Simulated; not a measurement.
A first try at a rigid scan of one bond length of AsBFH5Si, SMILES B[SiH](F)[AsH2], using the program's Python interface.

Notebook, run cell by cell (the value of a cell's last expression is shown):

**Cell 1**
```python
import warnings

import dft as az
import numpy as np
```

**Cell 2**
```python
GEOMETRY = """
B    -0.71310    1.02520    0.66640
Si    0.73500    0.36710   -0.35640
F     2.12960    0.61030    0.50190
As    0.50340   -1.88970   -0.72770
H    -1.43120    1.91950    0.17890
H    -1.00930    0.64650    1.72110
H     0.85580    1.07090   -1.64210
H    -1.01740   -1.66720   -1.16960
H     0.03570   -2.12880    0.81040
"""
```

**Cell 3**
```python
warnings.simplefilter("ignore", az.DeckWarning)

asbfh5si = az.Crystal.molecule()
for line in GEOMETRY.strip().splitlines():
    symbol, *xyz = line.split()
    asbfh5si = asbfh5si.atom(symbol, [float(v) for v in xyz])
```

**Cell 4**
```python
symbols = [site.symbol for site in asbfh5si.cartesian_sites]
start = np.array([site.position_ang for site in asbfh5si.cartesian_sites])
axis = (start[8] - start[3]) / np.linalg.norm(start[8] - start[3])
moving = [8]
lengths, energies = [1.43, 1.495, 1.56, 1.625, 1.69, 1.755, 1.82, 1.918], []
for length in lengths:
    xyz = start.copy()
    xyz[moving] += (length - np.linalg.norm(start[8] - start[3])) * axis
    point = az.Crystal.molecule()
    for symbol, place in zip(symbols, xyz):
        point = point.atom(symbol, place.tolist())
    setup = (
        point.calculation()
        .basis("def2-SVP")
        .functional("r2scan", dispersion="d4")
    )
    summary = setup.run(threads=1).report
    energies.append(summary["free_energy_ev"])
    print(f"r = {length:6.3f} A  E = {energies[-1]:.5f} eV  <S^2> = {abs(summary['mean_field']['state']['spin_squared']):.3f}")
```
Output:
```text
Traceback (most recent call last):
  File "<cell 4>", line 14, in <module>
    .basis("def2-SVP")
     ~~~~~^^^^^^^^^^^^
  ...
dft.errors.InputError: .basis: cutoff (an energy: a number in eV, or e.g. 30 * az.Ry) is a number, got 'def2-SVP'
```

Find the fault and give the corrected session.

The fault: the basis name must go under gaussian=. The correction:

```diff
--- before
+++ after
@@
         point.calculation()
-        .basis("def2-SVP")
+        .basis(gaussian="def2-SVP")
         .functional("r2scan", dispersion="d4")
```

Run as a notebook:

(earlier cells as before)

**Cell 4**
```python
symbols = [site.symbol for site in asbfh5si.cartesian_sites]
start = np.array([site.position_ang for site in asbfh5si.cartesian_sites])
axis = (start[8] - start[3]) / np.linalg.norm(start[8] - start[3])
moving = [8]
lengths, energies = [1.43, 1.495, 1.56, 1.625, 1.69, 1.755, 1.82, 1.918], []
for length in lengths:
    xyz = start.copy()
    xyz[moving] += (length - np.linalg.norm(start[8] - start[3])) * axis
    point = az.Crystal.molecule()
    for symbol, place in zip(symbols, xyz):
        point = point.atom(symbol, place.tolist())
    setup = (
        point.calculation()
        .basis(gaussian="def2-SVP")
        .functional("r2scan", dispersion="d4")
    )
    summary = setup.run(threads=1).report
    energies.append(summary["free_energy_ev"])
    print(f"r = {length:6.3f} A  E = {energies[-1]:.5f} eV  <S^2> = {abs(summary['mean_field']['state']['spin_squared']):.3f}")
```
Output:
```text
r =  1.430 A  E = -72178.48567 eV  <S^2> = 0.000
r =  1.495 A  E = -72178.57105 eV  <S^2> = 0.000
r =  1.560 A  E = -72178.56957 eV  <S^2> = 0.000
r =  1.625 A  E = -72178.50384 eV  <S^2> = 0.000
r =  1.690 A  E = -72178.39121 eV  <S^2> = 0.000
r =  1.755 A  E = -72178.24502 eV  <S^2> = 0.000
r =  1.820 A  E = -72178.07556 eV  <S^2> = 0.000
r =  1.918 A  E = -72177.79345 eV  <S^2> = 0.000
```

**Cell 5**
```python
fit = np.polynomial.Polynomial.fit(lengths, np.array(energies) - min(energies), 4).convert()
roots = [r.real for r in fit.deriv().roots() if abs(r.imag) < 1e-9 and fit.deriv(2)(r.real) > 0]
r_e = min(roots, key=lambda r: abs(r - lengths[int(np.argmin(energies))]))
print(f"minimum of the fit at {r_e:.4f} A, force constant {fit.deriv(2)(r_e):.2f} eV/A^2")
```
Output:
```text
minimum of the fit at 1.5260 A, force constant 17.78 eV/A^2
```

Reading the output:
- Total energies depend on the basis set; only differences at equal settings carry meaning.
- The rest of the molecule is held rigid at a force-field or estimated start geometry, and the basis set is modest; single-reference methods fail as a bond breaks.
- The orbitals are restricted, so S² is zero by construction.
- Run time: 41 s on 1 thread of Arm Neoverse V2, on a shared host, peak memory 0.23 GiB.
